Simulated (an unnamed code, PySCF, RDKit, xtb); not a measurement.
**B2H2Br2Cl2: ranking a sample of isomers**

A sample of isomers of B2H2Br2Cl2 is drawn. Aim: find which of them has the lowest free energy at 298.15 K, then its properties. The sample is small against all isomers, and the most stable one of this formula need not be in it.

The funnel: GFN2-xTB relaxations, single points with a density functional, relaxations at PBE0-D4/def2-SVP, harmonic vibrations (at GFN2-xTB), and a last energy at a higher level. All values are calculated.

3 further runs of the same task are left out: 3 set aside as unsound or not needed.

## 1. Drawing up candidates

Isomers were drawn by moving bonds and hydrogen atoms under normal valences; this is a sample, not all of them. O–O, O–halogen and N–halogen bonds and N–N–N chains are not drawn. That gives 12 candidates. 16 further drawn patterns joined in a later round (c659, c273, c414, c042, c536, c250, c093, c987 and others).

```tsv
label	SMILES	spin
c030	Cl/[BH-]=[B-](\[BrH+])[Br+]Cl	singlet
c282	Cl[B@H-]1[Br+][B@@H-](Cl)[Br+]1	singlet
c314	Cl[BH2-][Br+][B-](Cl)=[Br+]	singlet
c375	Cl[BH-](Cl)[Br+][BH-]=[Br+]	singlet
c663	Cl[Br+][B@@H-]1[Br+][B@H-]1Cl	singlet
c726	Cl[BH-]1[Br+][BH-](Cl)[Br+]1	singlet
c844	Cl[B@H-]1[Br+][B@H-](Cl)[Br+]1	singlet
c846	Cl[Br+][B@@H-]1[Br+][B@@H-]1Cl	singlet
c850	Cl[B@@H-]1[Br+][B@@-]1(Cl)[BrH+]	singlet
c879	Cl[B-]1(Cl)[Br+][BH2-][Br+]1	singlet
c946	Cl/[BH-]=[B-](/[BrH+])[Br+]Cl	singlet
c976	Cl[B@@H-]1[Br+][B@-]1(Cl)[BrH+]	singlet
```

Candidates are built by distance geometry, with a force field where one applies, in up to four conformers (letters a to d).

## 2. Cheap relaxation of all starts

All 55 starts are relaxed the same way. One of them, c987b (drawn by moving bonds of c282a, generation 1, embedded by distance geometry), in full:

Contents of start.xyz:

```xyz
8
c987b
B     -0.157371     0.316812     0.291160
B      1.104416    -0.035763    -0.773859
Br    -1.897642    -0.490141    -0.259672
Br     1.225590    -0.923413     1.017245
Cl    -2.077772    -2.679875     0.329527
Cl    -0.115556     1.966676     1.037805
H      0.832511    -0.705955    -1.740794
H      1.815738     0.874537    -0.933568
```

Started as:

```console
xtb start.xyz --gfn 2 --opt
```

Log (excerpt; [...] marks lines left out):

```text
* xtb version 6.7.1
[...]
          :  # basis functions                  50          :
[...]
          :  # electrons                        36          :
[...]
          :  Hamiltonian                  GFN2-xTB          :
[...]
          :  net charge                          0          :
          :  unpaired electrons                  0          :
[...]
   *** convergence criteria satisfied after 25 iterations ***
[...]
   *** GEOMETRY OPTIMIZATION CONVERGED AFTER 16 ITERATIONS ***
[...]
   *** convergence criteria satisfied after 3 iterations ***
[...]
         ::                     SUMMARY                     ::
         :::::::::::::::::::::::::::::::::::::::::::::::::::::
         :: total energy             -20.766495269057 Eh    ::
         :: gradient norm              0.000572840257 Eh/a0 ::
         :: HOMO-LUMO gap              0.954183119540 eV    ::
         ::.................................................::
         :: SCC energy               -20.808687280722 Eh    ::
         :: -> isotropic ES            0.058895049964 Eh    ::
         :: -> anisotropic ES         -0.001780892865 Eh    ::
         :: -> anisotropic XC         -0.022694650366 Eh    ::
         :: -> dispersion             -0.008882424143 Eh    ::
         :: repulsion energy           0.042192011664 Eh    ::
         :: add. restraining           0.000000000000 Eh    ::
         :: total charge              -0.000000000000 e     ::
         :::::::::::::::::::::::::::::::::::::::::::::::::::::
[...]
        18        2.0000           -0.4145594             -11.2807 (HOMO)
        19                         -0.3794938             -10.3266 (LUMO)
[...]
     #   Z          covCN         q      C6AA      α(0)
     1   5          3.436     0.349    16.257     6.716
     2   5          3.665     0.193    19.207     7.118
     3  35          2.051     0.039   183.954    21.869
     4  35          1.921    -0.076   187.118    22.056
     5  17          0.885    -0.107   102.456    15.485
     6  17          0.977    -0.246   106.958    15.822
     7   1          0.939    -0.083     4.986     3.491
     8   1          0.938    -0.070     4.612     3.357
[...]
     #   Z sym  total        # sym  WBO       # sym  WBO       # sym  WBO
 ---------------------------------------------------------------------------
     1   5      3.378 --     6      0.988     3      0.958     4      0.641
                             2      0.623     5      0.162
     2   5      3.418 --     7      0.981     8      0.958     1      0.623
                             4      0.561     5      0.179     3      0.111
     3  35      1.845 --     1      0.958     5      0.650     2      0.111
     4  35      1.313 --     1      0.641     2      0.561
     5  17      1.088 --     3      0.650     2      0.179     1      0.162
     6  17      1.163 --     1      0.988
     7   1      0.992 --     2      0.981
     8   1      0.982 --     2      0.958
 ---------------------------------------------------------------------------
[...]
molecular dipole:
                 x           y           z       tot (Debye)
 q only:        0.447      -0.081      -0.792
   full:       -0.198       0.895      -0.547       2.713
molecular quadrupole (traceless):
[...]
          | TOTAL ENERGY              -20.766495269057 Eh   |
          | GRADIENT NORM               0.000572840257 Eh/α |
          | HOMO-LUMO GAP               0.954183119540 eV   |
           -------------------------------------------------
[...]
```

## 3. Distinct minima at GFN2-xTB

54 of the 55 relaxations converged; the search merged 10 into others by its test of bonds and energy. 44 distinct structures remain, the lowest 22 here:

```tsv
label	start	SMILES after	spin	energy (kcal/mol)	note
c042b	drawn	ClBBr.ClBBr	singlet	-9.8	fell apart
c042a	drawn	ClBBr.ClBBr	singlet	-8.6	fell apart
c375d	drawn	BrBBr.ClBCl	singlet	-8.2	fell apart
c375a	drawn	BrBBr.ClBCl	singlet	-8.0	fell apart
c375b	drawn	BrBBr.ClBCl	singlet	-8.0	fell apart
c375c	drawn	BrBBr.ClBCl	singlet	-7.8	fell apart
c093b	drawn	BBr.ClB(Cl)Br	singlet	-3.0	fell apart
c314a	drawn	BCl.ClB(Br)Br	singlet	-1.7	fell apart
c093a	drawn	BBr.ClB(Cl)Br	singlet	-1.5	fell apart
c282a	drawn	[Cl][BH]1[Br][BH]([Cl])[Br]1 ‡	singlet	0.0	
c844a	drawn	[Cl][BH]1[Br][BH]([Cl])[Br]1 ‡	singlet	0.3	
c879a	drawn	[Cl][B]1([Cl])[Br][BH2][Br]1 ‡	singlet	2.7	
c879b	drawn	[Cl][B]1([Cl])[Br][BH2][Br]1 ‡	singlet	2.9	
c498a	drawn	Br.ClB(Cl)BBr	singlet	25.0	fell apart
c273b	drawn	Br.ClBB(Cl)Br	singlet	25.4	fell apart
c850a	drawn	Br.ClBB(Cl)Br	singlet	25.4	fell apart
c414a	drawn	Br.ClBB(Cl)Br	singlet	25.4	fell apart
c250b	drawn	[Cl][B]([Br])[BH]([ClH])[Br] ‡	singlet	25.9	bonds changed
c212a	drawn	Br.ClB(Cl)BBr	singlet	26.1	fell apart
c414b	drawn	Br.ClBB(Cl)Br	singlet	26.1	fell apart
c730a	drawn	Br.ClBB(Cl)Br	singlet	26.1	fell apart
c976a	drawn	Br.ClBB(Cl)Br	singlet	27.6	fell apart
```

‡ marks the bonded skeleton alone, with all bonds drawn single: no Lewis structure was assigned that passes a check against the bond lengths.

## 4. Single points on the low minima

A choice of the minima (the low ones first, few conformers of a pattern, up to a cap) and the lowest that fell apart get a single point at r2SCAN-D4/def2-SVP on the tight-binding geometry, and one at HF/STO-3G for comparison. Some singlets are also tried as triplets at the same geometry (label ending in t). The first, c844a:

Contents of input.yaml:

```yaml
crystal:
  periodic: [false, false, false]
  atoms:
    - {symbol: B, position_ang: [-1.424425, 0.482806, -2.746037]}
    - {symbol: B, position_ang: [-1.006354, 0.592346, 0.066869]}
    - {symbol: Br, position_ang: [-2.772412, 0.868758, -1.131649]}
    - {symbol: Br, position_ang: [0.289280, 1.029008, -1.596234]}
    - {symbol: Cl, position_ang: [-1.398014, -1.215722, -3.153752]}
    - {symbol: Cl, position_ang: [-0.867541, 1.723505, 1.366189]}
    - {symbol: H, position_ang: [-1.595563, 1.269389, -3.595451]}
    - {symbol: H, position_ang: [-0.911993, -0.556508, 0.280038]}
basis:
  gaussian: {orbitals: def2-SVP}
total_charge: 0
magnetization: {spin_polarized: false, initial_magnetization: 0}
hamiltonian: {xc: {name: r2SCAN}, dispersion: d4}
scf: {lower_state_search: off}
output: {orbitals: {seedname: orbitals}}
```

Started as:

```console
dft run input.yaml --threads 2 --pin off --max-ram 6090MiB --events-out events.jsonl --progress --plain --runs-dir runs
```

Log (excerpt; [...] marks lines left out):

```text
Warning: RAYON_NUM_THREADS=2 ignored (pool sized by the plan → 2); use --threads N
Functional definition: r2SCAN
  name "r2SCAN"
[...]
1504 factors; their error is unknown
[...]
mean field -166497.83741434 eV, -6118.6826686894 hartree, gradient 3.0e-6 eV, S^2 0.000000; 0 other end points of the search recorded, 0 dependent functions left out
reference -166497.83742237 eV, -6118.6826689845 hartree; 58, 58 occupied and 80, 80 virtual orbitals, 1504 factors
Total energy: -166497.91898754 eV, -6118.6856664492 hartree
Checks for a lower state left out: stability, starts, cluster_reference, orbital_swaps, neighbouring_geometries, increment
```

Run time: 3.9 s. Hardware: 2 threads of Arm Neoverse V1, shared host; peak memory 0.21 GiB.

Relative energies in kcal/mol, each column from its lowest structure that stays in one piece:

```tsv
label	SMILES	spin	GFN2-xTB	HF/STO-3G	r2SCAN-D4/def2-SVP
c042b	ClBBr.ClBBr	singlet	-9.8	11.8	-2.4
c844a	[Cl][BH]1[Br][BH]([Cl])[Br]1 ‡	singlet	0.3	0.0	0.0
c282a	[Cl][BH]1[Br][BH]([Cl])[Br]1 ‡	singlet	0.0	1.2	0.4
c879b	[Cl][B]1([Cl])[Br][BH2][Br]1 ‡	singlet	2.9	3.5	1.8
c879a	[Cl][B]1([Cl])[Br][BH2][Br]1 ‡	singlet	2.7	5.1	1.8
c250b	[Cl][B]([Br])[BH]([ClH])[Br] ‡	singlet	25.9	56.2	21.7
c879bt	[Cl][B]1([Cl])[Br][BH2][Br]1 ‡	triplet	–	–	114.0
c844at	[Cl][BH]1[Br][BH]([Cl])[Br]1 ‡	triplet	–	–	122.5
```

‡ marks the bonded skeleton alone, with all bonds drawn single: no Lewis structure was assigned that passes a check against the bond lengths.

## 5. Relaxing the best candidates

4 candidates are relaxed at PBE0-D4/def2-SVP (chosen among the lowest in one piece). The first, c844a:

Contents of input.yaml:

```yaml
crystal:
  periodic: [false, false, false]
  atoms:
    - symbol: B
      position_ang: [-1.424425, 0.482806, -2.746037]
    - symbol: B
      position_ang: [-1.006354, 0.592346, 0.066869]
    - symbol: Br
      position_ang: [-2.772412, 0.868758, -1.131649]
    - symbol: Br
      position_ang: [0.289280, 1.029008, -1.596234]
    - symbol: Cl
      position_ang: [-1.398014, -1.215722, -3.153752]
    - symbol: Cl
      position_ang: [-0.867541, 1.723505, 1.366189]
    - symbol: H
      position_ang: [-1.595563, 1.269389, -3.595451]
    - symbol: H
      position_ang: [-0.911993, -0.556508, 0.280038]
basis:
  gaussian:
    orbitals: def2-SVP
relax:
  f_tol: 0.006
hamiltonian:
  xc: pbe0
  dispersion: d4
scf:
  lower_state_search: "off"
magnetization:
  spin_polarized: false
  initial_magnetization: 0
```

Started as:

```console
dft run input.yaml --threads 2 --pin off --max-ram 6090MiB --events-out events.jsonl --progress --plain --runs-dir runs
```

Log (excerpt; [...] marks lines left out):

```text
Warning: RAYON_NUM_THREADS=2 ignored (pool sized by the plan → 2); use --threads N
[...]
Functional definition: PBE0
  name "PBE0"
[...]
1447 factors; integrals over basis functions are off by at most 3.6e-4 eV
[...]
mean field -166474.37925240 eV, -6117.8205971387 hartree, gradient 2.5e-6 eV, S^2 0.000000; 0 other end points of the search recorded, 0 dependent functions left out
[...]
reference -166474.37927687 eV, -6117.8205980378 hartree; 58, 58 occupied and 80, 80 virtual orbitals, 1447 factors
relax step   1: F+E_penalty+E_count = -166474.69195782 eV  Δ(F+E_penalty+E_count) = +0.000e0 eV  max|allowed force component| = 8.426e-1 eV/Å  Δτ_max = 0.0000 Å  (14 SCF iters, accepted)
[...]
relax step   3: F+E_penalty+E_count = -166474.73974221 eV  Δ(F+E_penalty+E_count) = -1.500e-2 eV  max|allowed force component| = 1.965e-1 eV/Å  Δτ_max = 0.0397 Å  (19 SCF iters, accepted)
[...]
Total energy: -166474.74735919 eV, -6117.8341248136 hartree
Atom 0 at    -1.424176     0.467419    -2.740154 Å, force     0.002457    -0.001688    -0.001572 eV/Å
Atom 1 at    -1.002758     0.590067     0.084613 Å, force     0.002260    -0.000775    -0.001824 eV/Å
Atom 2 at    -2.764432     0.652431    -1.101633 Å, force    -0.000805    -0.000522     0.000454 eV/Å
Atom 3 at     0.313932     0.814196    -1.567856 Å, force     0.001253     0.000040    -0.000154 eV/Å
Atom 4 at    -1.444243    -1.156424    -3.439159 Å, force    -0.001393     0.001449    -0.000532 eV/Å
Atom 5 at    -0.901722     1.940604     1.217204 Å, force    -0.000910     0.000255     0.002389 eV/Å
Atom 6 at    -1.582075     1.415570    -3.456494 Å, force    -0.000871    -0.002036     0.003135 eV/Å
Atom 7 at    -0.881548    -0.530281     0.493452 Å, force    -0.001992     0.003277    -0.001896 eV/Å
Dipole moment:    -0.007118     0.061004    -0.023489 e Å
Checks for a lower state left out: stability, starts, cluster_reference, orbital_swaps, neighbouring_geometries, increment
```

Wall time 56 s (2 threads of Arm Neoverse V1, shared host); peak memory 0.38 GiB.

Energy change by step (eV): 0.0000, -0.0328, -0.0478, -0.0499, -0.0532, -0.0545, -0.0551, -0.0553, -0.0553, -0.0553, -0.0554.

After the run. Bond lengths: B1–Br3 2.125 Å, B2–Br3 2.125 Å, B1–Br4 2.125 Å, B2–Br4 2.125 Å, B1–Cl5 1.768 Å, B2–Cl6 1.765 Å, B1–H7 1.199 Å, B2–H8 1.199 Å. Some angles: B1–Br3–B2 84.5°, Br3–B1–Br4 94.4°, Br3–B1–Cl5 112.2°, Br4–B1–Cl5 112.2°, Br3–B2–Br4 94.4°, Br3–B2–Cl6 112.5°, Br4–B2–Cl6 112.5°, B1–Br4–B2 84.5°, Br3–B1–H7 108.0°, Br4–B1–H7 108.0°.

## 6. The relaxed candidates

```tsv
label	spin	r2SCAN-D4/def2-SVP (kcal/mol)	PBE0-D4/def2-SVP, relaxed (kcal/mol)	time	note
c282a	singlet	0.4	0.0	92 s	
c844a	singlet	0.0	0.4	56 s	
c879a	singlet	1.8	1.6	62 s	same minimum as c879b
c879b	singlet	1.8	1.6	94 s
```

c282a: Bond lengths: B1–Br3 2.124 Å, B2–Br3 2.124 Å, B1–Br4 2.123 Å, B2–Br4 2.123 Å, B1–Cl5 1.766 Å, B2–Cl6 1.766 Å, B1–H7 1.199 Å, B2–H8 1.199 Å. Some angles: B1–Br3–B2 84.9°, Br3–B1–Br4 94.5°, Br3–B1–Cl5 112.5°, Br4–B1–Cl5 112.5°, Br3–B2–Br4 94.5°, Br3–B2–Cl6 112.5°, Br4–B2–Cl6 112.5°, B1–Br4–B2 84.9°, Br3–B1–H7 107.5°, Br4–B1–H7 107.5°.

c844a: Bond lengths: B1–Br3 2.125 Å, B2–Br3 2.125 Å, B1–Br4 2.125 Å, B2–Br4 2.125 Å, B1–Cl5 1.768 Å, B2–Cl6 1.765 Å, B1–H7 1.199 Å, B2–H8 1.199 Å. Some angles: B1–Br3–B2 84.5°, Br3–B1–Br4 94.4°, Br3–B1–Cl5 112.2°, Br4–B1–Cl5 112.2°, Br3–B2–Br4 94.4°, Br3–B2–Cl6 112.5°, Br4–B2–Cl6 112.5°, B1–Br4–B2 84.5°, Br3–B1–H7 108.0°, Br4–B1–H7 108.0°.

c879a: Bond lengths: B1–Br3 2.141 Å, B2–Br3 2.102 Å, B1–Br4 2.141 Å, B2–Br4 2.102 Å, B1–Cl5 1.770 Å, B1–Cl6 1.769 Å, B2–H7 1.201 Å, B2–H8 1.201 Å. Some angles: B1–Br3–B2 84.2°, Br3–B1–Br4 93.2°, Br3–B1–Cl5 110.4°, Br3–B1–Cl6 110.7°, Br4–B1–Cl5 110.4°, Br4–B1–Cl6 110.7°, Cl5–B1–Cl6 118.4°, Br3–B2–Br4 95.5°, B1–Br4–B2 84.2°, Br3–B2–H7 109.2°.

c879b: Bond lengths: B1–Br3 2.141 Å, B2–Br3 2.102 Å, B1–Br4 2.141 Å, B2–Br4 2.102 Å, B1–Cl5 1.769 Å, B1–Cl6 1.770 Å, B2–H7 1.201 Å, B2–H8 1.201 Å. Some angles: B1–Br3–B2 84.3°, Br3–B1–Br4 93.2°, Br3–B1–Cl5 110.8°, Br3–B1–Cl6 110.4°, Br4–B1–Cl5 110.7°, Br4–B1–Cl6 110.4°, Cl5–B1–Cl6 118.4°, Br3–B2–Br4 95.4°, B1–Br4–B2 84.3°, Br3–B2–H7 108.4°.

## 7. Are they minima? Harmonic frequencies

The lowest few go on as finalists. In this search the thermal terms come from GFN2-xTB at its own nearest minimum. The first, c844a:

Contents of start.xyz:

```xyz
8
c844a
B     -1.424176     0.467419    -2.740154
B     -1.002758     0.590067     0.084613
Br    -2.764432     0.652431    -1.101633
Br     0.313932     0.814196    -1.567856
Cl    -1.444243    -1.156424    -3.439159
Cl    -0.901722     1.940604     1.217204
H     -1.582075     1.415570    -3.456494
H     -0.881548    -0.530281     0.493452
```

Started as:

```console
xtb start.xyz --gfn 2 --ohess tight
```

Log (excerpt; [...] marks lines left out):

```text
* xtb version 6.7.1
[...]
          :  # basis functions                  50          :
[...]
          :  # electrons                        36          :
[...]
          :  Hamiltonian                  GFN2-xTB          :
[...]
          :  net charge                          0          :
          :  unpaired electrons                  0          :
[...]
   *** convergence criteria satisfied after 17 iterations ***
[...]
   *** GEOMETRY OPTIMIZATION CONVERGED AFTER 22 ITERATIONS ***
[...]
   *** convergence criteria satisfied after 3 iterations ***
[...]
         ::                     SUMMARY                     ::
         :::::::::::::::::::::::::::::::::::::::::::::::::::::
         :: total energy             -20.871012305785 Eh    ::
         :: gradient norm              0.000154795194 Eh/a0 ::
         :: HOMO-LUMO gap              4.670233908034 eV    ::
         ::.................................................::
         :: SCC energy               -20.910394258057 Eh    ::
         :: -> isotropic ES            0.071893447644 Eh    ::
         :: -> anisotropic ES         -0.000623024945 Eh    ::
         :: -> anisotropic XC         -0.020423254136 Eh    ::
         :: -> dispersion             -0.009144836181 Eh    ::
         :: repulsion energy           0.039381952272 Eh    ::
         :: add. restraining           0.000000000000 Eh    ::
         :: total charge               0.000000000000 e     ::
         :::::::::::::::::::::::::::::::::::::::::::::::::::::
[...]
        18        2.0000           -0.4450884             -12.1115 (HOMO)
        19                         -0.2734607              -7.4412 (LUMO)
[...]
     #   Z          covCN         q      C6AA      α(0)
     1   5          3.389     0.385    15.801     6.626
     2   5          3.379     0.390    15.739     6.613
     3  35          2.162    -0.091   187.548    22.081
     4  35          2.162    -0.091   187.548    22.081
     5  17          0.977    -0.260   107.411    15.856
     6  17          0.939    -0.235   106.603    15.796
     7   1          0.939    -0.045     3.967     3.114
     8   1          0.938    -0.054     4.180     3.196
[...]
          | TOTAL ENERGY              -20.871012305862 Eh   |
          | TOTAL ENTHALPY            -20.832769819427 Eh   |
          | TOTAL FREE ENERGY         -20.878763752358 Eh   |
          | GRADIENT NORM               0.000155313281 Eh/α |
[...]
```

## 8. Zero-point energy and free-energy terms

As xtb prints them, at 298.15 K, with its own treatment of low modes:

```tsv
label	SMILES	spin	lowest mode (cm⁻¹)	zero-point (kcal/mol)	G − E (kcal/mol)
c282a	[Cl][BH]1[Br][BH]([Cl])[Br]1 ‡	singlet	32	17.9	-4.4
c844a	[Cl][BH]1[Br][BH]([Cl])[Br]1 ‡	singlet	25	17.9	-4.9
c879b	[Cl][B]1([Cl])[Br][BH2][Br]1 ‡	singlet	48	17.8	-5.1
```

‡ marks the bonded skeleton alone, with all bonds drawn single: no Lewis structure was assigned that passes a check against the bond lengths.

## 9. Last filter: a higher level

Each finalist gets a single point at CCSD(T)/def2-SVP + MP2/def2-TZVPP - MP2/def2-SVP.

c282a, CCSD(T)/def2-SVP:

Contents of input.yaml:

```yaml
crystal:
  periodic: [false, false, false]
  atoms:
    - symbol: B
      position_ang: [-1.918827, 1.326847, -2.264498]
    - symbol: B
      position_ang: [-0.641239, -0.263157, -0.249535]
    - symbol: Br
      position_ang: [-1.679827, -0.770384, -2.031124]
    - symbol: Br
      position_ang: [-0.631872, 1.822181, -0.649788]
    - symbol: Cl
      position_ang: [-1.309467, 1.906890, -3.816771]
    - symbol: Cl
      position_ang: [0.985022, -0.948677, -0.198031]
    - symbol: H
      position_ang: [-3.037506, 1.602338, -1.932718]
    - symbol: H
      position_ang: [-1.387308, -0.451396, 0.669899]
basis:
  gaussian:
    orbitals: def2-SVP
correlation:
  method: ccsd_t
  frozen_orbitals: {H: 0, B: 1, Br: 9, Cl: 5}
```

Started as:

```console
dft run input.yaml --threads 2 --pin off --max-ram 6090MiB --events-out events.jsonl --progress --plain --runs-dir runs
```

Log (excerpt; [...] marks lines left out):

```text
Warning: RAYON_NUM_THREADS=2 ignored (pool sized by the plan → 2); use --threads N
Functional definition: HF
  name "HF"
[...]
1320 factors; integrals over basis functions are off by at most 9.9e-4 eV
[...]
mean field -166357.08113584 eV, -6113.5099708625 hartree, gradient 1.1e-6 eV, S^2 0.000000; 0 other end points of the search recorded, 0 dependent functions left out
30 core orbitals not correlated: weight in the atoms' cores, before any rotation towards them, 1.000 or more for the frozen orbitals, at most 0.000 for the correlated occupied ones
reference -166357.08113584 eV, -6113.5099708625 hartree; 28, 28 occupied and 80, 80 virtual orbitals, 1320 factors
second order -25.18895498 eV of doubles, -0.00000000 eV of singles
cycle   1  -25.52315896 eV  change   -3.3e-1 eV  update   1.0e-1
[...]
cycle   8  -26.14791250 eV  change   -2.1e-5 eV  update   3.8e-5
perturbative correction -0.72174509 eV, -0.0265236427 hartree
Total energy: -166383.95079342 eV, -6114.4974125657 hartree
```

Wall time 51 s (2 threads of Arm Neoverse V1, shared host); peak memory 0.88 GiB.

[end of part 1 of 2]
